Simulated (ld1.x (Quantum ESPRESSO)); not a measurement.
# A PAW potential for manganese, from input to tests

Do these settings give a usable potential? It is generated, then checked for transferability, scattering, ghosts and hardness.

Method: ld1.x (Quantum ESPRESSO) 7.5, PBE, scalar-relativistic.

## Step 1: Starting point

The settings as typed:

```
element                 : manganese (Mn, Z = 25)
type                    : PAW
frozen core             : [Ne]
valence charge          : 15
reference configuration : 3s2 3p6 3d5 4s2 4p0
partial waves           : 3s (bound): rcut 1.20, rcutus 1.45 bohr; 4s (bound): rcut 1.20, rcutus 1.45 bohr; 3p (bound): rcut 1.40, rcutus 1.75 bohr; 4p (bound, empty): rcut 1.40, rcutus 1.75 bohr; 3d (bound): rcut 1.40, rcutus 1.50 bohr; 3d channel at 2.4 Ry: rcut 1.40, rcutus 1.50 bohr
local potential         : all-electron potential smoothed inside 1.20 bohr (lloc = -1)
core correction         : a·sin(br)/r model core inside 1.10 bohr
augmentation charge     : BESSEL, radius 1.00 bohr
```

The outer shells as boxes (Hund's rule for the drawing; the calculation is spin-unpolarised):

```
[Ne] core
3s [↑↓]
3p [↑↓][↑↓][↑↓]
3d [↑ ][↑ ][↑ ][↑ ][↑ ]
4s [↑↓]
4p [  ][  ][  ]
```

An earlier all-electron run gives the scale for the radii.

All-electron outer shells of the reference configuration (PBE, scalar-relativistic, ld1.x):

| shell | level (eV) | outermost node (bohr) | outermost maximum (bohr) |
| --- | --- | --- | --- |
| 2s | -743.95 | 0.08 | 0.23 |
| 2p | -630.19 | – | 0.19 |
| 3s | -85.88 | 0.34 | 0.74 |
| 3p | -54.59 | 0.31 | 0.75 |
| 3d | -6.77 | – | 0.76 |
| 4s | -5.11 | 1.05 | 2.51 |
| 4p | -1.37 | 1.16 | 3.43 |

## Step 2: Generating the potential

Mn.in reads:

```
 &input
   title='Mn', zed=25., rel=1, dft='PBE', iswitch=3,
   config='[Ar] 3d5 4s2 4p0',
   nld=3, rlderiv=1.90, eminld=-8.0, emaxld=5.0, deld=0.04
 /
 &inputp
   pseudotype=3, lpaw=.true., tm=.true., lloc=-1, rcloc=1.20,
   nlcc=.true., rcore=1.10,
   which_augfun='BESSEL', rmatch_augfun=1.00,
   file_pseudopw='Mn.UPF', file_wfcaegen='ae.wfc', file_wfcncgen='nc.wfc', file_beta='beta', file_chi='chi', file_wfcusgen='us.wfc'
 /
6
3S  1  0   2.00   0.00  1.20  1.45  0.0
4S  2  0   2.00   0.00  1.20  1.45  0.0
3P  2  1   6.00   0.00  1.40  1.75  0.0
4P  3  1   0.00   0.00  1.40  1.75  0.0
3D  3  2   5.00   0.00  1.40  1.50  0.0
3D  3  2   0.00   2.40  1.40  1.50  0.0
 &test
   configts(1)='3s2 3p6 3d5 4s2 4p0'
 /
```

Started as:

```console
$ ld1.x < Mn.in > Mn.out
```

The output, Mn.out (without the banner and most projector matrices):

```text
     Program LD1 v.7.5
     --------------------------- All-electron run ----------------------------

     Mn
     scalar relativistic calculation

     atomic number is 25.00
     dft =PBE   lsd =0 sic =0 latt =0  beta=0.20 tr2=1.0E-14
     Exchange-correlation= PBE
                           (   1   4   3   4   0   0   0)
     mesh =1187 r(mesh) = 100.09544 a.u. xmin = -7.00 dx = 0.01250
     1 Ry =  13.60569312 eV, c = 137.03599908

     n l     nl                  e(Ry)          e(Ha)          e(eV)
     1 0     1S 1( 2.00)      -472.5632      -236.2816     -6429.5493
     2 0     2S 1( 2.00)       -54.6792       -27.3396      -743.9485
     2 1     2P 1( 6.00)       -46.3180       -23.1590      -630.1890
     3 0     3S 1( 2.00)        -6.3120        -3.1560       -85.8792
     3 1     3P 1( 6.00)        -4.0125        -2.0063       -54.5931
     3 2     3D 1( 5.00)        -0.4977        -0.2488        -6.7709
     4 0     4S 1( 2.00)        -0.3753        -0.1877        -5.1069
     4 1     4P 1( 0.00)        -0.1007        -0.0504        -1.3704

     final scf error:  4.0E-15 reached in  30 iterations

     Etot =   -2316.594182 Ry,   -1158.297091 Ha,  -31518.869530 eV

     Ekin =    2342.158424 Ry,    1171.079212 Ha,   31866.688766 eV
     Encl =   -5530.002709 Ry,   -2765.001355 Ha,  -75239.519833 eV
     Eh   =     975.096519 Ry,     487.548260 Ha,   13266.864008 eV
     Exc  =    -103.846416 Ry,     -51.923208 Ha,   -1412.902472 eV

     normalization and overlap integrals

     s(1S/1S) =  1.000000  <r> =   0.0609  <r2> =    0.0050  r(max) =   0.0400
     s(2S/2S) =  1.000000  <r> =   0.2794  <r2> =    0.0922  r(max) =   0.2331
     s(2P/2P) =  1.000000  <r> =   0.2471  <r2> =    0.0751  r(max) =   0.1885
     s(3S/3S) =  1.000000  <r> =   0.8515  <r2> =    0.8370  r(max) =   0.7361
     s(3P/3P) =  1.000000  <r> =   0.9042  <r2> =    0.9647  r(max) =   0.7547
     s(3D/3D) =  1.000000  <r> =   1.2233  <r2> =    2.0288  r(max) =   0.7642
     s(4S/4S) =  1.000000  <r> =   3.0940  <r2> =   11.1372  r(max) =   2.5058
     s(4P/4P) =  1.000000  <r> =   4.5354  <r2> =   24.7127  r(max) =   3.4251

     ------------------------ End of All-electron run ------------------------

     --------------------- Generating PAW atomic setup --------------------

      Generating local potential from pseudized AE potential:
      Matching radius rcloc =   1.2000

      Local pseudo, rcloc= 1.199 Estimated cut-off energy=    17.27 Ry

      Computing core charge for nlcc:

       r > 1.11 : true rho core
       r < 1.11 : rho core = a sin(br)/r    a=   0.01  b=   2.64

      Integrated core pseudo-charge :   0.00
      Wfc-us  3S rcutus= 1.464  Estimated cut-off energy=    25.49 Ry
      Wfc-us  4S rcutus= 1.464  Estimated cut-off energy=    52.31 Ry
      Wfc-us  3P rcutus= 1.744  Estimated cut-off energy=    28.39 Ry
      Wfc-us  4P rcutus= 1.744  Estimated cut-off energy=    53.87 Ry
      Wfc-us  3D rcutus= 1.501  Estimated cut-off energy=    51.23 Ry
      Wfc-us  3D rcutus= 1.501  Estimated cut-off energy=    92.05 Ry

     Required augmentation: BESSEL   radius:    1.000000
     Suggested rho cutoff for augmentation:  98.08 Ry

     Estimated PAW energy = -285.836995 Ryd

     The PAW screened D coefficients
     5.65574     3.72242     0.00000     0.00000     0.00000     0.00000
     3.72242     1.61737     0.00000     0.00000     0.00000     0.00000
     0.00000     0.00000    -2.43991     0.60296     0.00000     0.00000
     0.00000     0.00000     0.60296     0.11442     0.00000     0.00000
     0.00000     0.00000     0.00000     0.00000    -1.13201    -0.72159
     0.00000     0.00000     0.00000     0.00000    -0.72159    -2.61723

     The PAW descreened D coefficients (US)
     3.59402    -0.08961     0.00000     0.00000     0.00000     0.00000
    -0.08961    -0.69069     0.00000     0.00000     0.00000     0.00000
     0.00000     0.00000     9.22666    -1.67355     0.00000     0.00000
     0.00000     0.00000    -1.67355    -2.44913     0.00000     0.00000
     0.00000     0.00000     0.00000     0.00000     6.01380     1.21264
     0.00000     0.00000     0.00000     0.00000     1.21264    -4.62654

     ------------------- End of pseudopotential generation -------------------

     [... the all-electron block is printed once more ...]


     Computing logarithmic derivative in   1.89154
     Computing logarithmic derivative in   1.89154
     Computing the partial wave expansion
     R is outside the sphere for l=    0 j= 0.00
     R is outside the sphere for l=    0 j= 0.00
     R is outside the sphere for l=    1 j= 0.00
     R is outside the sphere for l=    1 j= 0.00
     R is outside the sphere for l=    2 j= 0.00
     R is outside the sphere for l=    2 j= 0.00

     ---------------------- Testing the pseudopotential ----------------------

     Mn
     scalar relativistic calculation

     atomic number is 25.00   valence charge is 15.00
     dft = SLA  PW   PBX  PBC   lsd =0 sic =0 latt =0  beta=0.20 tr2=1.0E-14
     mesh =1187 r(mesh) = 100.09544 xmin = -7.00 dx = 0.01250

     n l     nl             e AE (Ry)        e PS (Ry)    De AE-PS (Ry)
     1 0     3S   1( 2.00)       -6.31200       -6.31197       -0.00003
     2 1     3P   1( 6.00)       -4.01252       -4.01247       -0.00005
     3 2     3D   1( 5.00)       -0.49765       -0.49762       -0.00003
     2 0     4S   1( 2.00)       -0.37535       -0.37535       -0.00000
     3 1     4P   1( 0.00)       -0.10072       -0.10072        0.00000

     eps = 3.0E-15  iter =  8

     Etot =   -2316.594182 Ry,   -1158.297091 Ha,  -31518.869530 eV
     Etotps =  -285.836894 Ry,    -142.918447 Ha,   -3889.009062 eV

     Ekin =     237.586609 Ry,     118.793305 Ha,    3232.530498 eV
     Encl =    -594.688331 Ry,    -297.344166 Ha,   -8091.146941 eV
     Ehrt =     175.111338 Ry,      87.555669 Ha,    2382.511124 eV
     Ecxc =    -103.846510 Ry,     -51.923255 Ha,   -1412.903742 eV
     (Ecc =      -0.000711 Ry,      -0.000356 Ha,      -0.009678 eV)

     ---------------------- End of pseudopotential test ----------------------
```

It took 1.7 s on 1 thread of Neoverse-V2, shared host. (Generation and the later configuration tests together.)

Partial waves on a coarse radial grid (AE all-electron, PS pseudo):

```tsv
r (bohr)	3s AE	3s PS
0.088	-0.0872	0.2592
0.175	-0.6295	0.5028
0.262	-0.4544	0.7222
0.350	0.0420	0.9097
0.438	0.5382	1.0551
0.525	0.9014	1.1531
0.612	1.1159	1.2047
0.700	1.2042	1.2118
0.788	1.1985	1.1784
0.875	1.1338	1.1129
0.962	1.0361	1.0234
1.050	0.9223	0.9177
1.138	0.8058	0.8057
1.225	0.6952	0.6963
1.312	0.5934	0.5940
1.400	0.5012	0.5013
1.487	0.4212	0.4212
1.575	0.3513	0.3513
1.662	0.2923	0.2923
1.750	0.2417	0.2417
1.838	0.1993	0.1993
1.925	0.1642	0.1642
2.012	0.1350	0.1350
2.100	0.1105	0.1105
2.188	0.0903	0.0903
2.275	0.0739	0.0739
```

[end of part 1 of 2]
